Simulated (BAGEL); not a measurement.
# C2H3AlFN (SMILES [CH3][Al]([F])[C]#N): HF/cc-pVDZ (density fitting with qzvpp-jkfit)

Aim: the energy change on altering one bond length of C2H3AlFN at HF/cc-pVDZ (density fitting with qzvpp-jkfit), from 2 runs. 

The calculation is run with BAGEL 1.2.2.

6 further runs of the same task are left out: 5 that didn't finish, 1 set aside as unsound or not needed.

## 1. The molecule

C2H3AlFN: 8 atoms, total charge 0, spin state singlet. SMILES: `[CH3][Al]([F])[C]#N`. The shape is that of a PBE0-D4/def2-TZVP optimisation.

Bond lengths: C1–Al2 1.922 Å, Al2–F3 1.642 Å, Al2–C4 1.932 Å, C4–N5 1.154 Å, C1–H6 1.094 Å, C1–H7 1.094 Å, C1–H8 1.092 Å. Angles: C1–Al2–F3 122.9°, C1–Al2–C4 123.0°, F3–Al2–C4 114.1°, Al2–C4–N5 177.1°, Al2–C1–H6 110.8°, Al2–C1–H7 110.8°, Al2–C1–H8 111.7°, H6–C1–H7 106.8°, H6–C1–H8 108.2°, H7–C1–H8 108.2°.

## 2. A single-point energy at HF/cc-pVDZ (density fitting with qzvpp-jkfit)

The input, input.json:

```json
{ "bagel": [

{
  "title": "molecule",
  "basis": "cc-pvdz.json",
  "df_basis": "qzvpp-jkfit",
  "angstrom": true,
  "geometry": [
    { "atom": "C", "xyz": [   -0.796200,   -0.780200,    0.685800 ] },
    { "atom": "Al", "xyz": [    0.733700,    0.022200,   -0.157100 ] },
    { "atom": "F", "xyz": [    2.249400,   -0.595500,   -0.030200 ] },
    { "atom": "C", "xyz": [    0.623900,    1.626000,   -1.228300 ] },
    { "atom": "N", "xyz": [    0.500000,    2.584900,   -1.857400 ] },
    { "atom": "H", "xyz": [   -0.942000,   -1.805200,    0.332600 ] },
    { "atom": "H", "xyz": [   -0.659200,   -0.835500,    1.769600 ] },
    { "atom": "H", "xyz": [   -1.709600,   -0.216500,    0.485000 ] }
  ]
},
{
  "title": "hf"
},
{
  "title": "print",
  "file": "orbitals.molden",
  "orbitals": true
}

]}
```

The basis set cc-pVDZ is read from a file made from the Basis Set Exchange's data (not shown).

The run is started by

```
$ BAGEL_NUM_THREADS=1 BAGEL input.json > input.out
```

The log of the run:

```text
* using 1 threads per process

  ===============================================================
  ===============================================================

  *** Geometry ***

  { "atom" : "C", "xyz" : [     -1.504600,     -1.474364,      1.295974 ] },
  { "atom" : "Al", "xyz" : [      1.386492,      0.041952,     -0.296876 ] },
  { "atom" : "F", "xyz" : [      4.250750,     -1.125332,     -0.057070 ] },
  { "atom" : "C", "xyz" : [      1.179000,      3.072695,     -2.321151 ] },
  { "atom" : "N", "xyz" : [      0.944863,      4.884753,     -3.509977 ] },
  { "atom" : "H", "xyz" : [     -1.780122,     -3.411334,      0.628523 ] },
  { "atom" : "H", "xyz" : [     -1.245707,     -1.578866,      3.344059 ] },
  { "atom" : "H", "xyz" : [     -3.230676,     -0.409126,      0.916517 ] },

  Number of auxiliary basis functions:      486

  Since a DF basis is specified, we compute 2- and 3-index integrals:
    o Being stored without compression. Storage requirement is 0.031 GB

  Number of basis functions:       89
  Number of electrons      :       44

    * METHOD: MOLECULE                             0.23

  *** RHF ***

  === Nuclear Repulsion ===
   179.4633632610

      * DIIS with orbital gradients will be used.

  === RHF iteration (cc-pvdz.json) ===
      0       -473.08601291          0.01928407           0.08
      1       -473.24784472          0.01504390           0.08
      2       -473.39077589          0.00217475           0.08
      3       -473.39384206          0.00094009           0.08
      4       -473.39452808          0.00019076           0.08
      5       -473.39455958          0.00006339           0.08
      6       -473.39456502          0.00002965           0.08
      7       -473.39456665          0.00001384           0.08
      8       -473.39456704          0.00000684           0.08
      9       -473.39456716          0.00000214           0.08
     10       -473.39456717          0.00000108           0.08
     11       -473.39456717          0.00000038           0.08
     12       -473.39456717          0.00000008           0.08
     13       -473.39456717          0.00000003           0.08
     14       -473.39456717          0.00000001           0.08
     15       -473.39456717          0.00000001           0.08
    * SCF iteration converged.

    * Permanent dipole moment:
           (    0.764600,     1.005199,    -0.832849) a.u.

    * METHOD: HF                                   1.41

    * METHOD: PRINT                                0.01

  ===============================================================
```

It took 1.8 s on 1 thread of Arm Neoverse V2, shared host; peak memory 0.12 GiB.

## 3. The distorted shape, same level

The input, hf.json:

```json
{ "bagel" : [

{
  "title" : "molecule",
  "basis" : "cc-pvdz.json",
  "df_basis" : "qzvpp-jkfit",
  "angstrom" : true,
  "geometry" : [
    { "atom" : "C", "xyz" : [   -0.779731,   -1.020749,    0.846466 ] },
    { "atom" : "Al", "xyz" : [    0.750169,   -0.218349,    0.003566 ] },
    { "atom" : "F", "xyz" : [    2.265869,   -0.836049,    0.130466 ] },
    { "atom" : "C", "xyz" : [    0.623900,    1.626000,   -1.228300 ] },
    { "atom" : "N", "xyz" : [    0.500000,    2.584900,   -1.857400 ] },
    { "atom" : "H", "xyz" : [   -0.925531,   -2.045749,    0.493266 ] },
    { "atom" : "H", "xyz" : [   -0.642731,   -1.076049,    1.930266 ] },
    { "atom" : "H", "xyz" : [   -1.693131,   -0.457049,    0.645666 ] }
  ]
},
{
  "title" : "hf"
},
{
  "title" : "print",
  "file" : "orbitals.molden",
  "orbitals" : true
}

]}
```

The basis set cc-pVDZ is read from a file made from the Basis Set Exchange's data (not shown).

The run is started by

```
$ BAGEL_NUM_THREADS=1 BAGEL hf.json > hf.out
```

The log of the run:

```text
* using 1 threads per process

  ===============================================================
  ===============================================================

  *** Geometry ***

  { "atom" : "C", "xyz" : [     -1.473478,     -1.928936,      1.599589 ] },
  { "atom" : "Al", "xyz" : [      1.417614,     -0.412620,      0.006739 ] },
  { "atom" : "F", "xyz" : [      4.281872,     -1.579904,      0.246545 ] },
  { "atom" : "C", "xyz" : [      1.179000,      3.072695,     -2.321151 ] },
  { "atom" : "N", "xyz" : [      0.944863,      4.884753,     -3.509977 ] },
  { "atom" : "H", "xyz" : [     -1.749000,     -3.865905,      0.932138 ] },
  { "atom" : "H", "xyz" : [     -1.214586,     -2.033438,      3.647674 ] },
  { "atom" : "H", "xyz" : [     -3.199554,     -0.863697,      1.220132 ] },

  Number of auxiliary basis functions:      486

  Since a DF basis is specified, we compute 2- and 3-index integrals:
    o Being stored without compression. Storage requirement is 0.031 GB

  Number of basis functions:       89
  Number of electrons      :       44

    * METHOD: MOLECULE                             0.23

  *** RHF ***

  === Nuclear Repulsion ===
   173.1291897298

      * DIIS with orbital gradients will be used.

  === RHF iteration (cc-pvdz.json) ===
      0       -473.05145335          0.01971903           0.08
      1       -473.21613879          0.01568038           0.08
      2       -473.37508334          0.00221211           0.08
      3       -473.37851551          0.00094831           0.08
      4       -473.37927225          0.00019321           0.08
      5       -473.37930530          0.00005929           0.08
      6       -473.37931033          0.00002263           0.08
      7       -473.37931119          0.00000889           0.08
      8       -473.37931132          0.00000439           0.08
      9       -473.37931136          0.00000203           0.08
     10       -473.37931137          0.00000105           0.08
     11       -473.37931138          0.00000038           0.08
     12       -473.37931138          0.00000010           0.08
     13       -473.37931138          0.00000003           0.08
     14       -473.37931138          0.00000001           0.08
     15       -473.37931138          0.00000000           0.08
    * SCF iteration converged.

    * Permanent dipole moment:
           (    0.787469,     1.462460,    -1.148756) a.u.

    * METHOD: HF                                   1.43

    * METHOD: PRINT                                0.01

  ===============================================================
```

Run time: 1.9 s. Hardware: 1 thread of Arm Neoverse V2, shared host; peak memory 0.12 GiB.

## 4. What came out

Level: HF/cc-pVDZ (density fitting with qzvpp-jkfit).

| quantity | value |
| --- | --- |
| first shape: total energy | -473.39457 Eh |
| first shape: dipole moment | 3.85 D |
| first shape: HOMO energy | -12.68 eV |
| first shape: LUMO energy | 1.17 eV |
| first shape: HOMO–LUMO gap | 13.85 eV |
| distorted shape: total energy | -473.37931 Eh |
| distorted shape: dipole moment | 5.13 D |
| distorted shape: HOMO energy | -12.39 eV |
| distorted shape: LUMO energy | 1.05 eV |
| distorted shape: HOMO–LUMO gap | 13.43 eV |
| energy change with the Al2–C4 bond stretched from 1.932 to 2.221 Å | 0.415 eV |

In words: With the Al2–C4 bond stretched from 1.932 to 2.221 Å the energy rises by 0.42 eV (9.6 kcal/mol). The first shape isn't relaxed at this level, so the change isn't measured from a minimum.
